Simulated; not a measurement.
# BRhSe3: from a guess to a relaxed structure, part 2 of 2

The task: take a trial cell of BRhSe3 to zero force and stress.

DFT PBE, scalar-relativistic, plane waves, PAW. The steps go on from the part before.

### Step 4. Relaxation on the finer mesh

The end of the coarse run is made exact in the group found at a tolerance of 0.06 Å and reduced to its primitive cell. The moments had died out, so spin is switched off.

Input file input.yaml:

```yaml
crystal:
  lattice:
    - [4.3719272119, 0.0, 0.0]
    - [0.0, 4.3719272119, 0.0]
    - [0.0, 0.0, 4.3719272119]
  atoms:
    - { symbol: B, position: [0.0, 0.0, 0.0] }
    - { symbol: Rh, position: [0.5, 0.5, 0.5] }
    - { symbol: Se, position: [0.5, 0.0, 0.0] }
    - { symbol: Se, position: [0.0, 0.5, 0.0] }
    - { symbol: Se, position: [0.0, 0.0, 0.5] }
basis:
  ecutwfc: 420
kpoints:
  mp_grid: { grid: [8, 8, 8] }
hamiltonian:
  xc: pbe
scf:
  occupations: { method: gaussian, width: 0.1 }
output:
  forces: true
  stress: true
  eigenvalues: true
  write_density: true
  write_potential: true
  elf: true
  volumetric_format: npy
relax:
  adjacent_minimum: "off"
  f_tol: 0.01
  max_steps: 80
  cell: { stress_tol: 0.05 }
```

Run with:

```console
> dft run input.yaml --threads 1 --pin off --max-ram 2560MiB --backend cpu --events-out ev --progress --plain --runs-dir out
```

Log (excerpt; [...] marks lines left out):

```text
Warning: RAYON_NUM_THREADS=1 ignored (pool sized by the plan → 1); use --threads N
[...]
Pseudopotentials: kind: paw
Pseudopotential: B, paw, valence charge 3, recommended cutoff 420 eV (normal), B.paw
Pseudopotential: Rh, paw, valence charge 17, recommended cutoff 420 eV (normal), Rh.paw
Pseudopotential: Se, paw, valence charge 16, recommended cutoff 420 eV (normal), Se.paw
Functional definition: PBE
[...]
Crystal: 5 atoms, lattice volume = 83.564 Å³
Basis set: ecut = 420 eV, 1647 PW (Γ), exchange–correlation on 60×60×60 points (8 copies of the dense FFT grid, shifted against one another)
Bands: 41, of which v1, the nominal top of the filled ones, is band 34 counted from 1 (33 counted from 0)
Symmetry: 48 space group operations
Space group: Pm-3m (ITA 221), of the structure as read, at distance tolerance 4.4e-5 Å
k-points: 35 of 512
[...]
       -0.000000       0.008465       0.000000
        0.000000       0.000000       0.008465
  P = ⅓ Tr σ = 0.0085 GPa (0.085 kbar)
--- Band table (eV; the first three rows and the last of 35) ---
[...]
--- Relaxed structure (2 steps of the walk, 2 accepted, 1 SCFs on fresh bases) ---
  F+E_penalty+E_count = -22961.75790817 eV   max|allowed force component| = 1.866e-28 eV/Å   (the final SCF, on the basis selected at the relaxed cell)
  cell:  # Å, volume = 83.1179 Å³
    - [4.3641350722832435, -6.419766481290786e-35, 0.0]
    - [-6.419766481290786e-35, 4.3641350722832435, 0.0]
    - [0.0, 0.0, 4.3641350722832435]
  atoms:
    - { symbol: B, position: [1.514294237518644e-36, -2.7245824349293785e-38, -1.835508166689266e-37] }
    - { symbol: Rh, position: [0.5000000000000001, 0.5000000000000001, 0.5000000000000001] }
    - { symbol: Se, position: [0.5000000000000001, 5.162366718813597e-38, -1.2619118645988703e-37] }
    - { symbol: Se, position: [-3.2121392917062114e-37, 0.5000000000000001, -1.835508166689266e-37] }
    - { symbol: Se, position: [-3.212139291706215e-37, 3.011380585974577e-38, 0.5000000000000001] }
```

Run time: 22 s. Hardware: 1 thread of Intel Xeon at 2.80GHz (Skylake/Cascade Lake), shared host; peak memory 0.49 GiB.

Relaxation path:

```csv
step,energy from step 1 (eV/cell),largest force component (eV/Å),pressure (GPa),volume (Å³)
1,0.0000,0.0000,-0.48,83.56
2,-0.0008,0.0000,0.01,83.12
3,-0.0007,0.0000,0.01,83.12
```

Step 1 is the start. Step 3 repeats the geometry before it on a plane-wave basis chosen anew for that cell, so its energy need not be comparable with the rows above.

|  | before | after | change |
| --- | --- | --- | --- |
| a (Å) | 4.372 | 4.364 | -0.2 % |
| b (Å) | 4.372 | 4.364 | -0.2 % |
| c (Å) | 4.372 | 4.364 | -0.2 % |
| volume (Å³/atom) | 16.71 | 16.62 | -0.5 % |
| shortest distance (Å) | 2.186 | 2.182 | -0.2 % |
| space group (0.01 Å) | Pm-3m | Pm-3m | same |

Forces and stress were held to the start's 48 operations: a distortion of lower symmetry was not tested.

Density in a lattice plane of the grid's cell (edges 4.36 and 4.36 Å, at 0.000 of the third edge), which holds B and Se.

Ten even steps from '0' (0.06 e/Å³) to '9' (45.38 e/Å³):
```
000000000024642000000000
000000000001210000000000
000000000000000000000000
000000000000000000000000
000000000000000000000000
000000000000000000000000
000000000000000000000000
210000000000000000000001
642000000000000000000024
973100000000000000000137
642000000000000000000024
210000000000000000000001
000000000000000000000000
000000000000000000000000
000000000000000000000000
000000000000000000000000
000000000000000000000000
000000000001210000000000
000000000024642000000000
000000000137973100000000
```
Columns run along the first of these edges and rows up along the second, over one cell in 24 and 20 even steps from the bottom left corner. Atoms in the plane (fractional): B at (0.00, 1.00), Se at (0.50, 1.00), Se at (1.00, 0.50).

ELF in the same plane.

Ten even steps from '0' (0.01) to '9' (0.77):
```
003789999863236899998730
446777789987678998777764
888755568999999986555788
998643346899999864334689
998643224578887542234689
999864222345654322246899
999986421122322112468999
678998742111111124789987
236899863110001136899863
125899864210001246899852
236899863110001136899863
678998742111111124789987
999986421122322112468999
999864222345654322246899
998643224578887542234689
998643346899999864334689
888755568999999986555788
446777789987678998777764
003789999863236899998730
002799999852125899999720
```
Columns run along the first of these edges and rows up along the second, over one cell in 24 and 20 even steps from the bottom left corner. Atoms in the plane (fractional): B at (0.00, 1.00), Se at (0.50, 1.00), Se at (1.00, 0.50).

Both are smooth fields of the valence electrons: close to the nuclei they are not physical.

Maxima of ELF outside the ion cores: 0.80 in the shell around Se, 0.8 Å from Se; 0.76 on the B–Se line, 0.8 Å from B.

### Step 5. Results

This closing draws on all 2 parts. Changes of volume or cell count from the first structure of part 1.

| quantity | value |
| --- | --- |
| symmetry at the end (tolerance 0.05 Å) | space group Pm-3m (No. 221) |
| conventional cell | a = 4.364 Å, b = 4.364 Å, c = 4.364 Å, α = 90.00°, β = 90.00°, γ = 90.00° |
| volume | 16.62 Å³/atom |
| energy over the elements | +0.86 eV/atom |
| gap on the mesh | none (metal) |

The space group Pm-3m (No. 221) is kept, and the volume per atom shrinks by 36.7 % from the first guess. With a positive formation energy it can't be a ground state. No finished test with a distortion of lower symmetry is shown, so the end may be a saddle point. Other magnetic orders were not searched.
